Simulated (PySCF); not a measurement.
# C₃H₉NSi: core binding energies at several levels of theory, part 2 of 4

PySCF 2.14.0. Atoms count from 0. Earlier steps stand in the parts before.

## Step 5: X-ray photoelectron lines: PBE0, X2C

The job: settings as JSON, then the geometry in Å.

```
{"job": {"kind": "xps", "xc": "PBE0"}, "charge": 0, "multiplicity": 1}
C     -0.850366    -1.129719     0.676242
C     -0.413439     0.290520     0.412387
C     -1.474861     1.331420     0.652185
N      0.736625     0.650689     0.014701
Si     2.199260    -0.201717    -0.371421
H     -1.307754    -1.214822     1.674745
H     -1.628196    -1.418631    -0.050006
H     -0.019069    -1.842127     0.600020
H     -2.390004     1.096392     0.084741
H     -1.758549     1.347017     1.717752
H     -1.101786     2.320842     0.361671
H      2.501723     0.054550    -1.810762
H      2.198867    -1.691846    -0.160117
H      3.293063     0.375082     0.464385
```

Method: delta-SCF UKS PBE0, pcX-2 on the ionised atom, pcseg-1 elsewhere, spin-free X2C.

Standard output:

```text
ground state, core basis on atom 0 (C), 150 functions
  cycle   1  E = -464.18387598  |g| = 4.52e-01
  cycle   2  E = -464.11712545  |g| = 7.13e-01
  cycle   3  E = -464.23043810  |g| = 1.25e-01
  cycle   4  E = -464.23401509  |g| = 2.59e-02
  cycle   5  E = -464.23418086  |g| = 4.82e-03
  cycle   6  E = -464.23418577  |g| = 1.89e-03
  cycle   7  E = -464.23418588  |g| = 2.98e-04
  E(ground) = -464.23364901 Eh
hole in C 1s of atom 0
  cycle   1  E = -453.00640813  |g| = 1.51e+00
  cycle   2  E = -452.49923913  |g| = 1.71e+00
  cycle   3  E = -453.46497697  |g| = 4.60e-01
  cycle   4  E = -453.49856899  |g| = 3.69e-01
  cycle   5  E = -453.55895302  |g| = 2.97e-02
  cycle   6  E = -453.55931621  |g| = 1.17e-02
  cycle   7  E = -453.55938816  |g| = 2.17e-03
  cycle   8  E = -453.55939271  |g| = 7.95e-04
  cycle   9  E = -453.55939375  |g| = 3.95e-04
  E(ion) = -453.55884984 Eh   <S^2> = 0.7628   hole on atom = 1.000   binding energy = 290.476 eV
ground state, core basis on atom 1 (C), 150 functions
  cycle   1  E = -464.23866694  |g| = 6.04e-02
  cycle   2  E = -464.23858674  |g| = 2.77e-02
  cycle   3  E = -464.23858470  |g| = 2.82e-02
  cycle   4  E = -464.23875569  |g| = 6.04e-03
  cycle   5  E = -464.23876391  |g| = 2.91e-04
  E(ground) = -464.23851512 Eh
hole in C 1s of atom 1
  cycle   1  E = -452.95080858  |g| = 1.52e+00
  cycle   2  E = -451.45158830  |g| = 2.18e+00
  cycle   3  E = -453.41010858  |g| = 4.31e-01
  cycle   4  E = -453.50326329  |g| = 1.75e-01
  cycle   5  E = -453.51131936  |g| = 1.38e-01
  cycle   6  E = -453.51941980  |g| = 1.55e-02
  cycle   7  E = -453.51963358  |g| = 8.02e-03
  cycle   8  E = -453.51975703  |g| = 4.36e-03
  cycle   9  E = -453.51984962  |g| = 2.77e-03
  cycle  10  E = -453.51988886  |g| = 7.03e-04
  cycle  11  E = -453.51988991  |g| = 2.38e-04
  E(ion) = -453.51965558 Eh   <S^2> = 0.8078   hole on atom = 1.000   binding energy = 291.675 eV
ground state, core basis on atom 2 (C), 150 functions
  cycle   1  E = -464.23380430  |g| = 5.92e-02
  cycle   2  E = -464.23376264  |g| = 2.14e-02
  cycle   3  E = -464.23374126  |g| = 2.35e-02
  cycle   4  E = -464.23386484  |g| = 5.31e-03
  cycle   5  E = -464.23387150  |g| = 2.61e-04
  E(ground) = -464.23384066 Eh
hole in C 1s of atom 2
  cycle   1  E = -453.01354039  |g| = 1.51e+00
  cycle   2  E = -452.60987785  |g| = 1.63e+00
  cycle   3  E = -453.49925521  |g| = 3.89e-01
  cycle   4  E = -453.51526251  |g| = 3.37e-01
  cycle   5  E = -453.56550550  |g| = 2.73e-02
  cycle   6  E = -453.56581366  |g| = 1.09e-02
  cycle   7  E = -453.56587590  |g| = 2.04e-03
  cycle   8  E = -453.56588143  |g| = 8.13e-04
  cycle   9  E = -453.56588253  |g| = 3.46e-04
  E(ion) = -453.56584085 Eh   <S^2> = 0.7627   hole on atom = 1.000   binding energy = 290.291 eV
ground state, core basis on atom 3 (N), 150 functions
  cycle   1  E = -464.24863444  |g| = 7.53e-02
  cycle   2  E = -464.24837588  |g| = 4.32e-02
  cycle   3  E = -464.24832947  |g| = 4.62e-02
  cycle   4  E = -464.24878507  |g| = 4.52e-03
  cycle   5  E = -464.24878975  |g| = 4.49e-04
  E(ground) = -464.24860865 Eh
hole in N 1s of atom 3
  cycle   1  E = -448.71247410  |g| = 1.88e+00
  cycle   2  E = -448.10032186  |g| = 2.05e+00
  cycle   3  E = -449.38581871  |g| = 3.55e-01
  cycle   4  E = -449.42787208  |g| = 1.32e-01
  cycle   5  E = -449.43551993  |g| = 2.87e-02
  cycle   6  E = -449.43595239  |g| = 5.40e-03
  cycle   7  E = -449.43597213  |g| = 3.37e-03
  cycle   8  E = -449.43598023  |g| = 9.89e-04
  cycle   9  E = -449.43598384  |g| = 4.05e-04
  E(ion) = -449.43577027 Eh   <S^2> = 0.7671   hole on atom = 1.000   binding energy = 403.078 eV
ground state, core basis on atom 4 (Si), 161 functions
  cycle   1  E = -464.30335287  |g| = 2.10e-01
  cycle   2  E = -464.30321006  |g| = 4.90e-02
  cycle   3  E = -464.30270149  |g| = 6.57e-02
  cycle   4  E = -464.30360880  |g| = 1.19e-02
  cycle   5  E = -464.30363832  |g| = 2.06e-03
  cycle   6  E = -464.30363992  |g| = 1.62e-04
  E(ground) = -464.30355337 Eh
hole in Si 1s of atom 4
  cycle   1  E = -395.44965535  |g| = 4.38e+00
  cycle   2  E = -395.86875371  |g| = 1.89e+00
  cycle   3  E = -396.34608860  |g| = 5.81e-01
  cycle   4  E = -396.49016451  |g| = 2.53e-01
  cycle   5  E = -396.52364989  |g| = 5.93e-02
  cycle   6  E = -396.52536892  |g| = 1.47e-02
  cycle   7  E = -396.52542492  |g| = 8.92e-03
  cycle   8  E = -396.52546266  |g| = 1.26e-03
  cycle   9  E = -396.52546357  |g| = 3.40e-04
  E(ion) = -396.52535817 Eh   <S^2> = 0.7519   hole on atom = 1.000   binding energy = 1844.339 eV
hole in Si 2p of atom 4
  cycle   1  E = -460.06124525  |g| = 1.22e+00
  cycle   2  E = -460.09887656  |g| = 9.23e-01
  cycle   3  E = -460.36185615  |g| = 2.15e-01
  cycle   4  E = -460.38491223  |g| = 7.78e-02
  cycle   5  E = -460.38790548  |g| = 2.11e-02
  cycle   6  E = -460.38810727  |g| = 7.93e-03
  cycle   7  E = -460.38813508  |g| = 1.58e-03
  cycle   8  E = -460.38813642  |g| = 6.34e-04
  cycle   9  E = -460.38813696  |g| = 2.00e-04
  E(ion) = -460.38801919 Eh   <S^2> = 0.7526   hole on atom = 1.002   binding energy = 106.547 eV
  2p3/2 = 106.329 eV   2p1/2 = 106.946 eV
```

Run time: 44 s. Hardware: 1 thread of Arm Neoverse V1, shared host; peak memory 0.62 GiB.

The holes in one table. −ε is the ground-state orbital energy:

| hole | stands for | environment | ΔSCF (eV; 2p as the shell's mean) | −ε (eV) | ⟨S²⟩ |
| --- | --- | --- | --- | --- | --- |
| C1s on C0 | C0 | methyl carbon | 290.48 | 278.5 | 0.763 |
| C1s on C1 | C1 | C=N carbon | 291.68 | 280.2 | 0.808 |
| C1s on C2 | C2 | methyl carbon | 290.29 | 278.3 | 0.763 |
| N1s on N3 | N3 | imine nitrogen | 403.08 | 390.9 | 0.767 |
| Si1s on Si4 | Si4 | silicon bonded to N, 3 H | 1844.34 | 1806.6 | 0.752 |
| Si2p on Si4 | Si4 | silicon bonded to N, 3 H | 106.53 | 99.4 | 0.753 |

With the spin-orbit splitting: Si4 2p3/2 106.33, 2p1/2 106.95 eV. The table gives each 2p level as the mean over the whole 2p shell (two parts 2p3/2, one part 2p1/2), which differs a little from the single hole in the log.

## Step 6: X-ray photoelectron lines: PBE, X2C

Settings changed since step 5:

```diff
@@ -1,2 +1,2 @@
-{"job": {"kind": "xps", "xc": "PBE0"}, "charge": 0, "multiplicity": 1}
+{"job": {"kind": "xps", "xc": "PBE"}, "charge": 0, "multiplicity": 1}
 C     -0.850366    -1.129719     0.676242
```

Level: delta-SCF UKS PBE, pcX-2 on the ionised atom, pcseg-1 elsewhere, spin-free X2C.

Standard output:

```text
ground state, core basis on atom 0 (C), 150 functions
  cycle   1  E = -464.10203924  |g| = 5.79e-01
  cycle   2  E = -463.84701707  |g| = 1.15e+00
  cycle   3  E = -464.16553919  |g| = 3.01e-01
  cycle   4  E = -464.18698173  |g| = 4.21e-02
  cycle   5  E = -464.18735866  |g| = 2.41e-02
  cycle   6  E = -464.18752667  |g| = 5.48e-03
  cycle   7  E = -464.18753140  |g| = 5.42e-04
  cycle   8  E = -464.18753288  |g| = 1.59e-04
  E(ground) = -464.18680672 Eh
hole in C 1s of atom 0
  cycle   1  E = -452.97280021  |g| = 1.52e+00
  cycle   2  E = -451.41521667  |g| = 2.34e+00
  cycle   3  E = -453.24737866  |g| = 7.58e-01
  cycle   4  E = -453.30604708  |g| = 6.86e-01
  cycle   5  E = -453.52516015  |g| = 8.22e-02
  cycle   6  E = -453.52755071  |g| = 4.26e-02
  cycle   7  E = -453.52842968  |g| = 7.28e-03
  cycle   8  E = -453.52845213  |g| = 2.34e-03
  cycle   9  E = -453.52845382  |g| = 6.49e-04
  cycle  10  E = -453.52845596  |g| = 2.05e-04
  E(ion) = -453.52771766 Eh   <S^2> = 0.7605   hole on atom = 1.000   binding energy = 290.049 eV
ground state, core basis on atom 1 (C), 150 functions
  cycle   1  E = -464.19105079  |g| = 7.49e-02
  cycle   2  E = -464.19058196  |g| = 5.01e-02
  cycle   3  E = -464.19015532  |g| = 6.61e-02
  cycle   4  E = -464.19111598  |g| = 1.63e-02
  cycle   5  E = -464.19118041  |g| = 8.46e-04
  cycle   6  E = -464.19118109  |g| = 2.78e-04
  E(ground) = -464.19083835 Eh
hole in C 1s of atom 1
  cycle   1  E = -452.92081203  |g| = 1.53e+00
  cycle   2  E = -450.29286467  |g| = 2.63e+00
  cycle   3  E = -453.26571390  |g| = 6.14e-01
  cycle   4  E = -453.32599648  |g| = 6.01e-01
  cycle   5  E = -453.45300010  |g| = 2.78e-01
  cycle   6  E = -453.48962158  |g| = 5.49e-02
  cycle   7  E = -453.49117114  |g| = 1.80e-02
  cycle   8  E = -453.49132228  |g| = 2.38e-03
  cycle   9  E = -453.49132826  |g| = 1.14e-03
  cycle  10  E = -453.49133086  |g| = 4.71e-04
  E(ion) = -453.49099974 Eh   <S^2> = 0.7783   hole on atom = 1.000   binding energy = 291.157 eV
ground state, core basis on atom 2 (C), 150 functions
  cycle   1  E = -464.18693975  |g| = 7.32e-02
  cycle   2  E = -464.18677468  |g| = 3.19e-02
  cycle   3  E = -464.18640446  |g| = 5.08e-02
  cycle   4  E = -464.18696790  |g| = 1.38e-02
  cycle   5  E = -464.18701221  |g| = 7.06e-04
  cycle   6  E = -464.18701243  |g| = 2.75e-04
  E(ground) = -464.18696716 Eh
hole in C 1s of atom 2
  cycle   1  E = -452.97862071  |g| = 1.52e+00
  cycle   2  E = -451.73469318  |g| = 2.18e+00
  cycle   3  E = -453.32215437  |g| = 6.63e-01
  cycle   4  E = -453.32327014  |g| = 6.67e-01
  cycle   5  E = -453.53092865  |g| = 7.48e-02
  cycle   6  E = -453.53279474  |g| = 4.20e-02
  cycle   7  E = -453.53365046  |g| = 5.85e-03
  cycle   8  E = -453.53366567  |g| = 2.33e-03
  cycle   9  E = -453.53366869  |g| = 5.20e-04
  cycle  10  E = -453.53366827  |g| = 2.10e-04
  E(ion) = -453.53360690 Eh   <S^2> = 0.7604   hole on atom = 1.000   binding energy = 289.893 eV
ground state, core basis on atom 3 (N), 150 functions
  cycle   1  E = -464.20117329  |g| = 9.35e-02
  cycle   2  E = -464.19996113  |g| = 7.96e-02
  cycle   3  E = -464.19937110  |g| = 9.50e-02
  cycle   4  E = -464.20136155  |g| = 9.05e-03
  cycle   5  E = -464.20138281  |g| = 1.44e-03
  cycle   6  E = -464.20138226  |g| = 3.39e-04
  E(ground) = -464.20111536 Eh
hole in N 1s of atom 3
  cycle   1  E = -448.67656303  |g| = 1.89e+00
  cycle   2  E = -447.30680795  |g| = 2.50e+00
  cycle   3  E = -449.28700824  |g| = 5.02e-01
  cycle   4  E = -449.35819512  |g| = 2.82e-01
  cycle   5  E = -449.39752605  |g| = 7.46e-02
  cycle   6  E = -449.39982423  |g| = 1.72e-02
  cycle   7  E = -449.39993058  |g| = 7.53e-03
  cycle   8  E = -449.39996136  |g| = 1.04e-03
  cycle   9  E = -449.39996239  |g| = 2.93e-04
  E(ion) = -449.39966482 Eh   <S^2> = 0.7631   hole on atom = 1.000   binding energy = 402.768 eV
ground state, core basis on atom 4 (Si), 161 functions
  cycle   1  E = -464.25706041  |g| = 2.69e-01
  cycle   2  E = -464.25654883  |g| = 7.14e-02
  cycle   3  E = -464.25387296  |g| = 1.26e-01
  cycle   4  E = -464.25718872  |g| = 3.26e-02
  cycle   5  E = -464.25741925  |g| = 6.99e-03
  cycle   6  E = -464.25743207  |g| = 8.04e-04
  cycle   7  E = -464.25743223  |g| = 1.28e-04
  E(ground) = -464.25730137 Eh
hole in Si 1s of atom 4
  cycle   1  E = -395.43683290  |g| = 4.42e+00
  cycle   2  E = -395.09202524  |g| = 2.44e+00
  cycle   3  E = -395.74425089  |g| = 1.12e+00
  cycle   4  E = -396.36118906  |g| = 5.39e-01
  cycle   5  E = -396.47727954  |g| = 3.15e-01
  cycle   6  E = -396.51398749  |g| = 1.29e-01
  cycle   7  E = -396.52175377  |g| = 3.27e-02
  cycle   8  E = -396.52235974  |g| = 6.67e-03
  cycle   9  E = -396.52238040  |g| = 1.46e-03
  cycle  10  E = -396.52238245  |g| = 3.65e-04
  E(ion) = -396.52222809 Eh   <S^2> = 0.7515   hole on atom = 1.000   binding energy = 1843.165 eV
hole in Si 2p of atom 4
  cycle   1  E = -460.02415151  |g| = 1.23e+00
  cycle   2  E = -459.63062207  |g| = 1.33e+00
  cycle   3  E = -460.23882819  |g| = 4.31e-01
  cycle   4  E = -460.33923747  |g| = 1.68e-01
  cycle   5  E = -460.35109400  |g| = 8.39e-02
  cycle   6  E = -460.35351235  |g| = 4.30e-02
  cycle   7  E = -460.35443352  |g| = 6.56e-03
  cycle   8  E = -460.35445331  |g| = 1.89e-03
  cycle   9  E = -460.35445528  |g| = 4.02e-04
  E(ion) = -460.35428430 Eh   <S^2> = 0.7517   hole on atom = 1.002   binding energy = 106.207 eV
  2p3/2 = 105.983 eV   2p1/2 = 106.607 eV
```

Run time: 26 s. Hardware: 1 thread of Arm Neoverse V1, shared host; peak memory 0.54 GiB.

The holes in one table. −ε is the ground-state orbital energy:

| hole | stands for | environment | ΔSCF (eV; 2p as the shell's mean) | −ε (eV) | ⟨S²⟩ |
| --- | --- | --- | --- | --- | --- |
| C1s on C0 | C0 | methyl carbon | 290.05 | 269.3 | 0.760 |
| C1s on C1 | C1 | C=N carbon | 291.16 | 270.8 | 0.778 |
| C1s on C2 | C2 | methyl carbon | 289.89 | 269.1 | 0.760 |
| N1s on N3 | N3 | imine nitrogen | 402.77 | 380.0 | 0.763 |
| Si1s on Si4 | Si4 | silicon bonded to N, 3 H | 1843.17 | 1783.4 | 0.751 |
| Si2p on Si4 | Si4 | silicon bonded to N, 3 H | 106.19 | 93.9 | 0.752 |

With the spin-orbit splitting: Si4 2p3/2 105.98, 2p1/2 106.61 eV. The table gives each 2p level as the mean over the whole 2p shell (two parts 2p3/2, one part 2p1/2), which differs a little from the single hole in the log.

[end of part 2 of 4]
